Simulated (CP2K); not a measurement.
# PM6 run of GaHBrF (SMILES [F][GaH][Br])

Aim: the vertical electron affinity of GaHBrF at PM6, from 2 runs. 

The results are computed with CP2K 2026.2.

3 further runs of the same task are left out: 1 that didn't finish, 2 set aside as unsound or not needed.

### Step 1. The structure to begin with

GaHBrF: 4 atoms, total charge 0, spin state singlet. SMILES: `[F][GaH][Br]`. The shape is that of a PBE0-D4/def2-TZVP optimisation.

Bond lengths: F1–Ga2 1.745 Å, Ga2–Br3 2.265 Å, Ga2–H4 1.543 Å. Angles: F1–Ga2–Br3 113.7°, F1–Ga2–H4 120.1°, Br3–Ga2–H4 126.2°.

### Step 2. Energy and gradient at PM6

run.py reads:

```python
import numpy as np
from ase import Atoms
from ase.calculators.cp2k import CP2K

atoms = Atoms(['F', 'Ga', 'Br', 'H'],
              positions=[(-1.669900, -0.445200, 0.074400),
                         (-0.035400, 0.145800, -0.083200),
                         (1.531000, -1.293300, 0.695900),
                         (0.229800, 1.532300, -0.707300)])
atoms.set_cell([15.2, 14.8, 13.4])
atoms.center()
template = """
&FORCE_EVAL
  METHOD QS
  &DFT
    &QS
      METHOD PM6
      EPS_DEFAULT 1.0E-10
      &SE
        &COULOMB
          CUTOFF [angstrom] 50
          RC_RANGE [angstrom] 0
        &END COULOMB
        &EXCHANGE
          CUTOFF [angstrom] 50
          RC_RANGE [angstrom] 0
        &END EXCHANGE
      &END SE
    &END QS
    # cluster boundary conditions
    &POISSON
      PERIODIC NONE
      POISSON_SOLVER ANALYTIC
    &END POISSON
    &SCF
      SCF_GUESS ATOMIC
      EPS_SCF 1.0E-06
      MAX_SCF 50
      &OT
        MINIMIZER DIIS
        PRECONDITIONER FULL_ALL
      &END OT
      &OUTER_SCF
        EPS_SCF 1.0E-06
        MAX_SCF 8
      &END OUTER_SCF
    &END SCF
    # extra output
    &PRINT
      &MOMENTS
        PERIODIC F
        REFERENCE COM
        MAX_MOMENT 1
      &END MOMENTS
      &MO_CUBES
        NLUMO 5
        NHOMO -1
        WRITE_CUBE F
      &END MO_CUBES
      &HIRSHFELD OFF
      &END HIRSHFELD
    &END PRINT
  &END DFT
  # atoms, cell and kinds
  &SUBSYS
  &END SUBSYS
&END FORCE_EVAL
"""
calc = CP2K(command="cp2k.psmp -s", label="molecule", inp=template, basis_set=None, basis_set_file=None, potential_file=None, pseudo_potential=None, xc=None, cutoff=None, max_scf=None, charge=None, uks=False,
            force_eval_method=None, print_level="LOW", poisson_solver=None, stress_tensor=False)
atoms.calc = calc
print("E / eV:", round(atoms.get_potential_energy(), 6))
forces = atoms.get_forces()
print(np.array2string(forces, precision=5, suppress_small=True))
print("largest force / (eV/A): %.4f" % np.linalg.norm(forces, axis=1).max())
```

Started as:

```sh
$ OMP_NUM_THREADS=1 python run.py
```

Log:

```text
E / eV: -774.275684
[[-0.16812 -0.13347  0.0499 ]
 [ 0.63706  1.13477 -0.48078]
 [-0.20001  0.04735 -0.03624]
 [-0.26893 -1.04865  0.46712]]
largest force / (eV/A): 1.3873
```

molecule.out:

```text
CP2K| version string:                                       CP2K version 2026.2
 CP2K| Input file name                                              molecule.inp

[... 22 lines left out ...]
 *** WARNING in qs_kind_types.F:2264 :: Information provided in the input ***
[... 79 lines left out ...]
  *** SCF run converged in    30 steps ***
[... 11 lines left out ...]
  outer SCF iter =    1 RMS gradient =   0.86E-06 energy =        -28.4541090466
[... 3 lines left out ...]
 SE_DIPOLE| Moment [a.u.]          -0.63657788      -0.72650354       0.29157654
[... 3 lines left out ...]
 *** WARNING in qs_scf_post_se.F:140 :: Printing of MO cube files not ***
[... 28 lines left out ...]
 -------------------------------------------------------------------------------
```

Run time: 1.1 s. Hardware: 1 thread of Arm Neoverse V1, shared host.

### Step 3. The doublet anion, same level

job.py reads:

```python
import numpy as np
from ase import Atoms
from ase.calculators.cp2k import CP2K

atoms = Atoms(['F', 'Ga', 'Br', 'H'],
              positions=[(-1.669900, -0.445200, 0.074400),
                         (-0.035400, 0.145800, -0.083200),
                         (1.531000, -1.293300, 0.695900),
                         (0.229800, 1.532300, -0.707300)])
atoms.set_cell([15.2, 14.8, 13.4])
atoms.center()
inp = """
&FORCE_EVAL
    METHOD Quickstep
    &DFT
        CHARGE -1
        MULTIPLICITY 2
        UKS T
        &QS
            METHOD PM6
            EPS_DEFAULT 1.0E-10
            &SE
                &COULOMB
                    CUTOFF [angstrom] 50
                    RC_RANGE [angstrom] 0
                &END COULOMB
                &EXCHANGE
                    CUTOFF [angstrom] 50
                    RC_RANGE [angstrom] 0
                &END EXCHANGE
            &END SE
        &END QS
        ! no periodic images
        &POISSON
            PERIODIC NONE
            POISSON_SOLVER ANALYTIC
        &END POISSON
        ! SCF settings
        &SCF
            SCF_GUESS ATOMIC
            EPS_SCF 1.0E-06
            MAX_SCF 100
            ADDED_MOS 2
            &DIAGONALIZATION
                ALGORITHM STANDARD
            &END DIAGONALIZATION
            &MIXING
                METHOD DIRECT_P_MIXING
                ALPHA 0.4
            &END MIXING
        &END SCF
        &PRINT
            &MOMENTS
                PERIODIC F
                REFERENCE COM
                MAX_MOMENT 1
            &END MOMENTS
            &MO ON
                ENERGIES T
                OCCUPATION_NUMBERS T
                NDIGITS 6
                &EACH
                    QS_SCF 0
                &END EACH
                ADD_LAST NUMERIC
            &END MO
            &HIRSHFELD OFF
            &END HIRSHFELD
        &END PRINT
    &END DFT
    &SUBSYS
    &END SUBSYS
&END FORCE_EVAL
"""
calc = CP2K(command="cp2k.psmp -s", label="run", inp=inp, basis_set=None, basis_set_file=None, potential_file=None, pseudo_potential=None, xc=None, cutoff=None, max_scf=None, charge=None, uks=False,
            force_eval_method=None, print_level="LOW", poisson_solver=None, stress_tensor=False)
atoms.calc = calc
e = atoms.get_potential_energy()
f = atoms.get_forces()
print(f"energy = {e:.6f} eV")
print("forces (eV/angstrom):")
for s, v in zip(atoms.get_chemical_symbols(), f):
    print(f"{s:2s} {v[0]:10.5f} {v[1]:10.5f} {v[2]:10.5f}")
```

Started as:

```sh
$ OMP_NUM_THREADS=1 python job.py
```

Log:

```text
energy = -775.543200 eV
forces (eV/angstrom):
F    -1.89172   -0.14769   -0.06599
Ga    0.60215    1.93837   -0.85714
Br    1.79365   -1.48222    0.81558
H    -0.50408   -0.30845    0.10754
```

run.out:

```text
CP2K| version string:                                       CP2K version 2026.2
 CP2K| Input file name                                                   run.inp

[... 16 lines left out ...]
 *** WARNING in qs_kind_types.F:2264 :: Information provided in the input ***
[... 5 lines left out ...]
 *** WARNING in qs_kind_types.F:2264 :: Information provided in the input ***
[... 66 lines left out ...]
  Step     Update method      Time    Convergence         Total energy    Change
[... 36 lines left out ...]
  Total energy [eV]:                                         -775.54319997114692
[... 28 lines left out ...]
 SE_DIPOLE| Dipole type                                             non-periodic
[... 1 line left out ...]
 SE_DIPOLE| Moment [Debye]         -1.95291040      -1.42119860       0.51928784
[... 25 lines left out ...]
 dbcsr_finalize                     969 11.1    0.002    0.002    0.008    0.008
[... 2 lines left out ...]
 -------------------------------------------------------------------------------
```

It took 0.93 s on 1 thread of Arm Neoverse V1, shared host.

### Step 4. Results

Level: PM6.

```
                                         quantity            value
                     singlet GaHBrF: total energy     -28.45411 Eh
                    singlet GaHBrF: dipole moment           2.56 D
                singlet GaHBrF: heat of formation   -84.2 kcal/mol
                      doublet anion: total energy     -28.50069 Eh
doublet anion: HOMO energy (highest over α and β)         -1.45 eV
 doublet anion: LUMO energy (lowest over α and β)          4.85 eV
                 doublet anion: heat of formation  -113.4 kcal/mol
vertical electron affinity (to the doublet anion)         1.268 eV
```

What this shows: At fixed nuclei the extra electron is bound by 1.27 eV (29 kcal/mol). A minimal valence basis can't be trusted even for the sign of an electron affinity.
